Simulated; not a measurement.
# HF/def2-SVPD run of C2H3N (isocyanomethane)

What is the electronic atomisation energy of C2H3N (isocyanomethane) at HF/def2-SVPD? 

The calculation is run with an electronic-structure code.

50 further runs of the same task are left out: 50 set aside as unsound or not needed.

### Step 1. The system as given

The species is C2H3N (6 atoms), meant as a singlet with charge 0. As SMILES, `[C-]#[N+]C`. The coordinates come from a PBE0-D4/def2-TZVP relaxation.

Bond lengths: C1–N2 1.164 Å, N2–C3 1.409 Å, C3–H4 1.091 Å, C3–H5 1.091 Å, C3–H6 1.091 Å. Angles: C1–N2–C3 180.0°, N2–C3–H4 109.9°, N2–C3–H5 109.9°, N2–C3–H6 109.9°, H4–C3–H5 109.1°, H4–C3–H6 109.1°, H5–C3–H6 109.1°.

### Step 2. The energy at HF/def2-SVPD

The input, molecule.yaml:

```yaml
basis:
  gaussian:
    orbitals: def2-SVPD
crystal:
  periodic: [false, false, false]
  atoms:
    - {symbol: C, position_ang: [0.799440, -1.723200, 0.884040]}
    - {symbol: N, position_ang: [0.355210, -0.765800, 0.392860]}
    - {symbol: C, position_ang: [-0.182520, 0.393390, -0.201820]}
    - {symbol: H, position_ang: [-1.130780, 0.156250, -0.686030]}
    - {symbol: H, position_ang: [0.510850, 0.783150, -0.948300]}
    - {symbol: H, position_ang: [-0.352210, 1.156210, 0.559240]}
magnetization:
  spin_polarized: false
hamiltonian:
  xc: hf
accuracy: high
output: {orbitals: {seedname: orbitals}}
```

On the command line:

```console
dft run molecule.yaml --threads 1 --pin off --max-ram 3480MiB --events-out events.jsonl --progress --plain --runs-dir runs
```

Standard output:

```text
Warning: RAYON_NUM_THREADS=1 ignored (pool sized by the plan → 1); use --threads N
Functional definition: HF
  name "HF"
  exchange = exact_x
  correlation = 0
1713 factors; integrals over basis functions are off by at most 3.3e-9 eV
mean field evaluation 1: about -3585.2871 eV, gradient 1.9e1 eV
mean field evaluation 2: about -3585.2890 eV, gradient 1.9e1 eV
mean field evaluation 4: about -3586.4213 eV, gradient 3.8e0 eV
mean field evaluation 8: about -3586.4541 eV, gradient 1.3e-4 eV
mean field -3586.45411979 eV, -131.7997579165 hartree, gradient 2.4e-8 eV, S^2 0.000000; 0 other end points of the search recorded, 0 dependent functions left out
reference -3586.45411979 eV, -131.7997579165 hartree; 11, 11 occupied and 73, 73 virtual orbitals, 1713 factors
Total energy: -3586.45411979 eV, -131.7997579165 hartree
```

Wall time 1.8 s (1 thread of Arm Neoverse V1, shared host); peak memory 0.17 GiB.

### Step 3. The C atom, same level

The input, input.yaml:

```yaml
basis:
  gaussian: {orbitals: def2-SVPD}
crystal:
  periodic: [false, false, false]
  atoms:
    - {symbol: C, position_ang: [0.000000, 0.000000, 0.000000]}
magnetization: {spin_polarized: true, initial_magnetization: 2}
hamiltonian: {xc: hf}
accuracy: high
```

Run the same way, it converges to -37.64626 Eh (log not shown).

### Step 4. The H atom at the same level

The input, input.yaml:

```yaml
basis:
  gaussian:
    orbitals: def2-SVPD
crystal:
  periodic: [false, false, false]
  atoms:
    - symbol: H
      position_ang: [0.000000, 0.000000, 0.000000]
magnetization:
  spin_polarized: true
  initial_magnetization: 1
hamiltonian:
  xc: hf
accuracy: high
```

Run the same way, it converges to -0.49928 Eh (log not shown).

### Step 5. The N atom at the same level

The input, molecule.yaml:

```yaml
crystal:
  periodic: [false, false, false]
  atoms:
    - symbol: N
      position_ang: [0.000000, 0.000000, 0.000000]
basis:
  gaussian:
    orbitals: def2-SVPD
accuracy: high
magnetization:
  spin_polarized: true
  initial_magnetization: 3
hamiltonian:
  xc: hf
total_charge: 0
```

Run the same way, it converges to -54.33726 Eh (log not shown).

### Step 6. Results

Level: HF/def2-SVPD.

```
                     quantity          value
       molecule: total energy  -131.79976 Eh
        molecule: HOMO energy      -12.72 eV
        molecule: LUMO energy        2.41 eV
      molecule: HOMO–LUMO gap       15.13 eV
         C atom: total energy   -37.64626 Eh
                 C atom: ⟨S²⟩          2.010
         H atom: total energy    -0.49928 Eh
                 H atom: ⟨S²⟩          0.750
         N atom: total energy   -54.33726 Eh
                 N atom: ⟨S²⟩          3.759
electronic atomisation energy      18.290 eV
```

**Reading.** Taking the molecule apart into free atoms costs 18.29 eV (1765 kJ/mol), before zero-point energy and without spin-orbit coupling. Hartree–Fock lacks the correlation of the bonding pairs, which as a rule makes this value much too low; in minimal bases other errors can mask that.
